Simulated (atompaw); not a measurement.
**Pseudopotential generation for Cm: PAW (atompaw), PBE**

Task: generate the file, and judge it by its logarithmic derivatives, its ghosts and its cutoff.

Method: atompaw 4.2.0.5, PBE, scalar-relativistic.

## Step 1: Starting point

The settings as typed:

| Property | Result |
| --- | --- |
| element | curium (Cm, Z = 96) |
| type | PAW |
| frozen core | [Xe] 4f14 5d10 6s2 |
| valence charge | 16 |
| reference configuration | 5f8 6p6 6d0 7s2 7p0 |
| partial waves | 7s (bound): rc 3.00 bohr; 7s channel at 0.95 Ry: rc 3.00 bohr; 6p (bound): rc 2.75 bohr; 7p (bound, empty): rc 2.80 bohr; 6d (bound, empty): rc 3.00 bohr; 6d channel at 2.5 Ry: rc 2.55 bohr; 5f (bound): rc 1.60 bohr; 5f channel at 0.45 Ry: rc 1.60 bohr |
| local potential | troulliermartins scheme with l = 4 at 0.5 Ry, radius 2.60 bohr |
| core correction | smooth core density matched at 1.90 bohr |
| augmentation charge | sinc compensation charge, radius 2.75 bohr; PAW radius 3.00 bohr; waves and projectors: custom rrkj gramschmidtortho |

The outer shells as boxes (Hund's rule for the drawing; the calculation is spin-unpolarised):

```
[Xe] core
4f [↑↓][↑↓][↑↓][↑↓][↑↓][↑↓][↑↓]
5d [↑↓][↑↓][↑↓][↑↓][↑↓]
6s [↑↓]
5f [↑↓][↑ ][↑ ][↑ ][↑ ][↑ ][↑ ]
6p [↑↓][↑↓][↑↓]
6d [  ][  ][  ][  ][  ]
7s [↑↓]
7p [  ][  ][  ]
```

## Step 2: The generation run

Input file Cm.input:

```
Cm 96
GGA-PBE scalarrelativistic loggrid 2001 logderivrange -4 5 226
7 7 6 5 0 0
7 1 0
6 2 0
5 3 8
0 0 0
c
c
c
c
c
c
v
c
c
c
c
v
v
c
c
c
v
c
v
3
3.00 2.75 2.60 1.90
y
0.95
n
n
y
2.5
n
y
0.45
n
custom rrkj gramschmidtortho sinc
4 0.5 troulliermartins
3.00
3.00
2.75
2.80
3.00
2.55
1.60
1.60
PWSCFOUT
UPFDX 0.0125d0 UPFXMIN -7.d0 UPFZMESH 96.d0
END
```

Command:

```bash
$ atompaw < Cm.input > Cm.log
```

Output in the file Cm (summary file):

```text
 Completed calculations for Cm (AE)

 Exchange-correlation type: GGA, Perdew-Burke-Ernzerhof

 Radial integration grid is logarithmic 
 r0 =   7.2470609E-05 h =   6.9571785E-03   n =      2001 rmax =   8.0000000E+01

 Scalar relativistic calculation

 AEatom converged in  36 iterations
   nz     =  96.00
   delta  =       3.698821064786E-14

 All Electron Orbital energies:         
  n  l      occupancy      energy
  1  0      2.0000000E+00 -9.4799486E+03
  2  0      2.0000000E+00 -1.8018350E+03
  3  0      2.0000000E+00 -4.6106025E+02
  4  0      2.0000000E+00 -1.2033473E+02
  5  0      2.0000000E+00 -2.7141369E+01
  6  0      2.0000000E+00 -3.8686026E+00
  7  0      2.0000000E+00 -2.8708818E-01
  2  1      6.0000000E+00 -1.4714167E+03
  3  1      6.0000000E+00 -3.7035670E+02
  4  1      6.0000000E+00 -9.0788773E+01
  5  1      6.0000000E+00 -1.7826296E+01
  6  1      6.0000000E+00 -1.7132129E+00
  7  1      0.0000000E+00 -6.7148120E-02
  3  2      1.0000000E+01 -2.9728819E+02
  4  2      1.0000000E+01 -6.2998068E+01
  5  2      1.0000000E+01 -8.5473997E+00
  6  2      0.0000000E+00 -7.6116473E-02
  4  3      1.4000000E+01 -3.4190370E+01
  5  3      8.0000000E+00 -2.2525605E-01

 Total energy
   Total                    :   -62451.57997697316023

 ---
 Completed calculations for Cm (SC)

 Exchange-correlation type: GGA, Perdew-Burke-Ernzerhof

 Radial integration grid is logarithmic 
 r0 =   7.2470609E-05 h =   6.9571785E-03   n =      2001 rmax =   8.0000000E+01

 Scalar relativistic calculation

 SCatom converged in   4 iterations
   nz     =  96.00
   delta  =       2.520845993304E-15

 Valence Electron Orbital energies:         
  n  l      occupancy      energy
   7  0      2.0000000E+00 -2.8708818E-01
   6  1      6.0000000E+00 -1.7132129E+00
   7  1      0.0000000E+00 -6.7148120E-02
   6  2      0.0000000E+00 -7.6116473E-02
   5  3      8.0000000E+00 -2.2525605E-01

 Total energy
   Total                    :   -62451.57997695926315
   Valence                  :    -1137.71876821485739

 PAW parameters: 
       lmax =            3
         rc =    3.0197452301138257     
        irc =         1530
   rc_shape =    2.7586098482509476     
    rc_vloc =    2.6092633575966686     
    rc_core =    1.9078647788419500     
   Vloc: Norm-conserving Troullier-Martins with l= 4;e=   5.0000E-01
   Projector type: RRKJ pseudization + Gram-Schmidt ortho.
   Sinc^2 compensation charge shape zeroed at   2.7586E+00

 Number of basis functions     8
 No.   n  nodes  l      Energy         Cp coeff         Occ
  1    7    6    0   -0.2870882E+00  0.1000000E+01  0.2000000E+01
  2  999    7    0    0.9500000E+00  0.2133109E-01  0.0000000E+00
  3    6    4    1   -0.1713213E+01  0.1000000E+01  0.6000000E+01
  4    7    5    1   -0.6714812E-01 -0.3754155E+00  0.0000000E+00
  5    6    3    2   -0.7611647E-01  0.1000000E+01  0.0000000E+00
  6  999    4    2    0.2500000E+01 -0.2205029E+00  0.0000000E+00
  7    5    1    3   -0.2252560E+00  0.1000000E+01  0.8000000E+01
  8  999    2    3    0.4500000E+00 -0.4835528E-02  0.0000000E+00

 Eigenvalues of overlap operator (in the basis of projectors):
    1        1.94578808E-02
    2        2.01852361E-01
    3        2.36424478E-01
    4        1.49637714E+00
    5        7.32515311E+00
    6        8.38566026E+00
    7        9.96985021E+00
    8        1.02693355E+01

 Orbital leakage outside PAW augmentation regions
   orb  is_core?  %out_of_sphere
   1 0    T           0.00
   2 0    T           0.00
   3 0    T          -0.00
   4 0    T           0.00
   5 0    T           0.00
   6 0    T           0.24
   7 0    F          75.39
   2 1    T           0.00
   3 1    T           0.00
   4 1    T           0.00
   5 1    T           0.00
   6 1    F           3.07
   7 1    F          95.97
   3 2    T          -0.00
   4 2    T           0.00
   5 2    T           0.00
   6 2    F          58.33
   4 3    T           0.00
   5 3    F           2.73

 Summary of PAW energies
   Total valence energy     :  -1137.72050915205091
   Smooth energy            :     28.04835234064124
   One center               :  -1165.76886149269217
   Smooth kinetic           :     61.94017706632344
   Vloc energy              :    -22.94189462180840
   Smooth exch-corr         :    -15.49767952734964
   One-center xc            :  -1005.04289939635635
```

Run time: 28 s. Hardware: 1 thread of Intel Xeon Platinum 8259CL at 2.50GHz, shared host.

All-electron and pseudo partial waves u(r) = r·R(r), from the program's wave files:

```csv
r (bohr),5f AE,5f PS,6d AE,6d PS
0.115,-0.2560,0.0005,-0.0647,0.0003
0.231,-0.4757,0.0080,0.1321,0.0025
0.346,-0.2015,0.0368,0.0594,0.0081
0.462,0.2267,0.1027,-0.1062,0.0188
0.577,0.5793,0.2115,-0.2023,0.0354
0.692,0.8032,0.3561,-0.2066,0.0584
0.808,0.9138,0.5164,-0.1460,0.0881
0.923,0.9435,0.6602,-0.0542,0.1236
1.038,0.9242,0.7623,0.0465,0.1642
1.154,0.8773,0.8079,0.1436,0.2088
1.269,0.8175,0.7985,0.2292,0.2551
1.385,0.7522,0.7508,0.3026,0.3020
1.500,0.6874,0.6877,0.3622,0.3471
1.615,0.6253,0.6253,0.4099,0.3891
1.731,0.5667,0.5667,0.4473,0.4268
1.846,0.5133,0.5133,0.4753,0.4587
1.962,0.4643,0.4643,0.4959,0.4845
2.077,0.4204,0.4204,0.5100,0.5038
2.192,0.3809,0.3809,0.5191,0.5169
2.308,0.3451,0.3451,0.5241,0.5245
2.423,0.3134,0.3134,0.5258,0.5274
2.538,0.2849,0.2849,0.5249,0.5266
2.654,0.2593,0.2593,0.5219,0.5231
2.769,0.2366,0.2366,0.5174,0.5179
2.885,0.2160,0.2160,0.5116,0.5117
3.000,0.1977,0.1977,0.5049,0.5049
```

## Step 3: Does it scatter like the atom?

Taken from the files of the generation run. The phase is arctan(r·u′/u) with u = r·R, unwrapped, with energies in Ry. A pole is an energy at which the radial function vanishes at the test radius. The pseudo phase is shifted by a multiple of π to meet the all-electron one at the reference energy. Levels narrower than the energy grid can be missing from the poles. The last column is the largest difference on the grid between −1 and +1 Ry.

```tsv
channel	radius (bohr)	reference (Ry)	poles AE	poles PS	energies with phases within 0.05 rad (Ry)	largest difference near zero (rad)
s	3.02	-0.29	-3.84, 2.17	2.12, 4.01	-3.7 to 2.9	0.001
p	3.02	-0.07	-1.53, 3.99	-1.53, 4.33	the whole range	0.008
d	3.02	-0.08	0.91	0.91	the whole range	0.000
f	3.02	-0.23	-0.15, 3.87	-0.15, 3.90	the whole range	0.000
```

Phases (rad) along the scan:

| E (Ry) | p AE | p PS | d AE | d PS |
| --- | --- | --- | --- | --- |
| -4.00 | 1.384 | 1.385 | 1.401 | 1.401 |
| -3.52 | 1.365 | 1.366 | 1.388 | 1.388 |
| -3.04 | 1.337 | 1.338 | 1.373 | 1.373 |
| -2.56 | 1.284 | 1.285 | 1.353 | 1.353 |
| -2.08 | 1.074 | 1.075 | 1.324 | 1.324 |
| -1.60 | -1.508 | -1.508 | 1.281 | 1.281 |
| -1.12 | -1.729 | -1.729 | 1.203 | 1.203 |
| -0.64 | -1.815 | -1.815 | 1.007 | 1.007 |
| -0.16 | -1.908 | -1.908 | 0.012 | 0.011 |
| 0.32 | -2.068 | -2.068 | -1.286 | -1.286 |
| 0.80 | -2.476 | -2.468 | -1.540 | -1.540 |
| 1.28 | -3.557 | -3.520 | -1.651 | -1.651 |
| 1.76 | -4.247 | -4.221 | -1.738 | -1.738 |
| 2.24 | -4.476 | -4.457 | -1.845 | -1.845 |
| 2.72 | -4.582 | -4.565 | -2.046 | -2.046 |
| 3.20 | -4.645 | -4.627 | -2.679 | -2.680 |
| 3.68 | -4.689 | -4.670 | -3.935 | -3.939 |
| 4.16 | -4.724 | -4.702 | -4.369 | -4.372 |
| 4.64 | -4.756 | -4.729 | -4.519 | -4.522 |

## Step 4: Cutoff and ghost test in a Bessel basis

This step uses the generator's waves and projectors in a separate script. Basis: spherical Bessel functions vanishing at 20 bohr, q² up to the cutoff; potential fixed at the reference.

All-electron valence levels (Ry): 7s -0.2871, 6p -1.7132, 7p -0.0671, 6d -0.0761, 5f -0.2253. The lowest levels of each channel (Ry) by cutoff; the last column sums, over occupied levels, occupation times the distance from the level at 400 Ry. A positive value is a state of the box, at any cutoff.

```csv
cutoff (Ry),s #1,s #2,p #1,p #2,d #1,f #1,Σ f·Δε (mRy)
8,-4.4079,-0.2870,-1.7071,-0.0548,-0.0737,0.0964,2610.4
15,-5.2891,-0.2871,-1.7130,-0.0664,-0.0760,0.0964,2574.9
25,-5.3538,-0.2871,-1.7132,-0.0670,-0.0761,0.0960,2570.3
40,-5.3546,-0.2871,-1.7132,-0.0670,-0.0761,-0.1818,347.8
50,-5.3550,-0.2871,-1.7132,-0.0670,-0.0761,-0.2221,25.3
70,-5.3550,-0.2871,-1.7132,-0.0670,-0.0761,-0.2243,7.9
100,-5.3550,-0.2871,-1.7132,-0.0670,-0.0761,-0.2251,1.1
110,-5.3550,-0.2871,-1.7132,-0.0670,-0.0761,-0.2252,0.8
140,-5.3550,-0.2871,-1.7132,-0.0670,-0.0761,-0.2253,0.2
400,-5.3550,-0.2871,-1.7132,-0.0670,-0.0761,-0.2253,0.0
```

The sum stays within 10 mRy from 70 Ry and within 1 mRy from 110 Ry. The sum leaves out empty levels, which can need more. Ghost test: ghost state, bound below the all-electron valence or empty levels of the same l: s at -72.9 eV.

## Step 5: Summary of results

| quantity | value |
| --- | --- |
| cutoffs for 10 and 1 mRy, occupied levels | 70 Ry and 110 Ry |
| bound ghosts | s at -72.86 eV |
| largest phase difference near zero energy, channels read | 0.008 rad |
| lowest eigenvalue of the overlap (Bessel basis) | 0.006 (p) |
| share of valence orbitals outside the PAW sphere | 7s 75 %, 6p 3 %, 7p 96 %, 6d 58 %, 5f 3 % |
| UPF file | written |

In words: A bound ghost (s) makes it unfit for use: electrons would fall into a state below the valence levels of that channel. The overlap operator is nearly singular (0.006). The potential is of middling hardness: the looser tolerance needs 70 Ry. The slowest level is 5f: taken alone it needs 70 Ry to come within 1 mRy, against 12 Ry for 6p. 
